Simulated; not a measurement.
# ZrC4: from a guess to a relaxed structure

Aim: relax a trial structure of ZrC4 and see where it ends.

Program: an electronic-structure code. Level of theory: DFT PBE, scalar-relativistic, plane waves, PAW. These are calculated values, not measurements.

## (1) The starting structure

The structure is cubic, space group Fd-3m (No. 227). Conventional cell: a = 8.554 Å, b = 8.554 Å, c = 8.554 Å, α = 90.00°, β = 90.00°, γ = 90.00°. Around Zr (site symmetry -43m) lie 4 C at 1.85 Å. Around C (site symmetry -3m) lie 2 Zr at 1.85 Å. C (site symmetry -3m) is surrounded by 12 C at 3.02 Å.

Coordinates:

```
CELL_PARAMETERS angstrom
0.00000 4.27684 4.27684
4.27684 0.00000 4.27684
4.27684 4.27684 0.00000
ATOMIC_POSITIONS crystal
Zr 0.25000 0.25000 0.25000
Zr 0.00000 0.00000 0.00000
C 0.12500 0.12500 0.12500
C 0.12500 0.12500 0.62500
C 0.12500 0.62500 0.12500
C 0.62500 0.12500 0.12500
C 0.62500 0.62500 0.62500
C 0.62500 0.62500 0.12500
C 0.62500 0.12500 0.62500
C 0.12500 0.62500 0.62500
```

A structure generator made this guess: random cell by space group and Wyckoff sites (Fd-3m, No. 227). Lengths come from tabulated atomic sizes and are only a guess.

## (2) Probe: one point on a coarse mesh

input.yaml reads:

```yaml
crystal:
  lattice:
    - [0.0, 4.27683888, 4.27683888]
    - [4.27683888, 0.0, 4.27683888]
    - [4.27683888, 4.27683888, 0.0]
  atoms:
    - { symbol: Zr, position: [0.25, 0.25, 0.25] }
    - { symbol: Zr, position: [0.0, 0.0, 0.0] }
    - { symbol: C, position: [0.125, 0.125, 0.125] }
    - { symbol: C, position: [0.125, 0.125, 0.625] }
    - { symbol: C, position: [0.125, 0.625, 0.125] }
    - { symbol: C, position: [0.625, 0.125, 0.125] }
    - { symbol: C, position: [0.625, 0.625, 0.625] }
    - { symbol: C, position: [0.625, 0.625, 0.125] }
    - { symbol: C, position: [0.625, 0.125, 0.625] }
    - { symbol: C, position: [0.125, 0.625, 0.625] }
basis:
  ecutwfc: 420
kpoints:
  mp_grid: { grid: [4, 4, 4] }
hamiltonian:
  xc: pbe
scf:
  occupations: { method: gaussian, width: 0.1 }
  lower_state_search: "off"
output:
  forces: true
  stress: true
  eigenvalues: true
```

Command:

```bash
dft run input.yaml --threads 1 --pin off --max-ram 2560MiB --backend cpu --events-out ev --progress --plain --runs-dir out
```

The program printed, cut to the lines that bear on the results:

```text
Warning: RAYON_NUM_THREADS=1 ignored (pool sized by the plan → 1); use --threads N
[...]
Pseudopotentials: kind: paw
Pseudopotential: Zr, paw, valence charge 12, recommended cutoff 420 eV (normal), Zr.paw
Pseudopotential: C, paw, valence charge 4, recommended cutoff 420 eV (normal), C.paw
Functional definition: PBE
[...]
Crystal: 10 atoms, lattice volume = 156.458 Å³
Basis set: ecut = 420 eV, 3119 PW (Γ), exchange–correlation on 90×90×90 points (8 copies of the dense FFT grid, shifted against one another)
Bands: 38, of which v1, the nominal top of the filled ones, is band 28 counted from 1 (27 counted from 0)
Symmetry: 48 space group operations
Space group: Fd-3m (ITA 227), of the structure as read, at distance tolerance 5.4e-5 Å
[...]
Entropy (-TS):   -0.060864 eV (-6.086 meV/atom)
Fermi energy:    5.019859 eV
[...]
--- Forces (eV/Å), atoms counted from 1 ---
  atom   1  Zr    -0.00000000     0.00000000    -0.00000000
  atom   2  Zr    -0.00000000     0.00000000     0.00000000
  atom   3  C     -0.00000000    -0.00000000     0.00000000
  atom   4  C     -0.00000000    -0.00000000     0.00000000
  atom   5  C      0.00000000    -0.00000000     0.00000000
  atom   6  C      0.00000000     0.00000000     0.00000000
  atom   7  C      0.00000000    -0.00000000     0.00000000
  atom   8  C     -0.00000000     0.00000000     0.00000000
[...]
--- Stress (GPa, compression-positive) ---
       22.489947       0.000000       0.000000
        0.000000      22.489947      -0.000000
       -0.000000      -0.000000      22.489947
  P = ⅓ Tr σ = 22.4899 GPa (224.899 kbar)
--- Band table (eV; the first three rows and the last of 8) ---
[...]
```

Wall time 2.4 s (1 thread of Arm Neoverse V2, shared host); peak memory 0.4 GiB.

The probe gives pressure 22.5 GPa, largest force 0.00 eV/Å, gap on this mesh none (metal). A cheap, loose relaxation comes first.

[end of part 1 of 3]
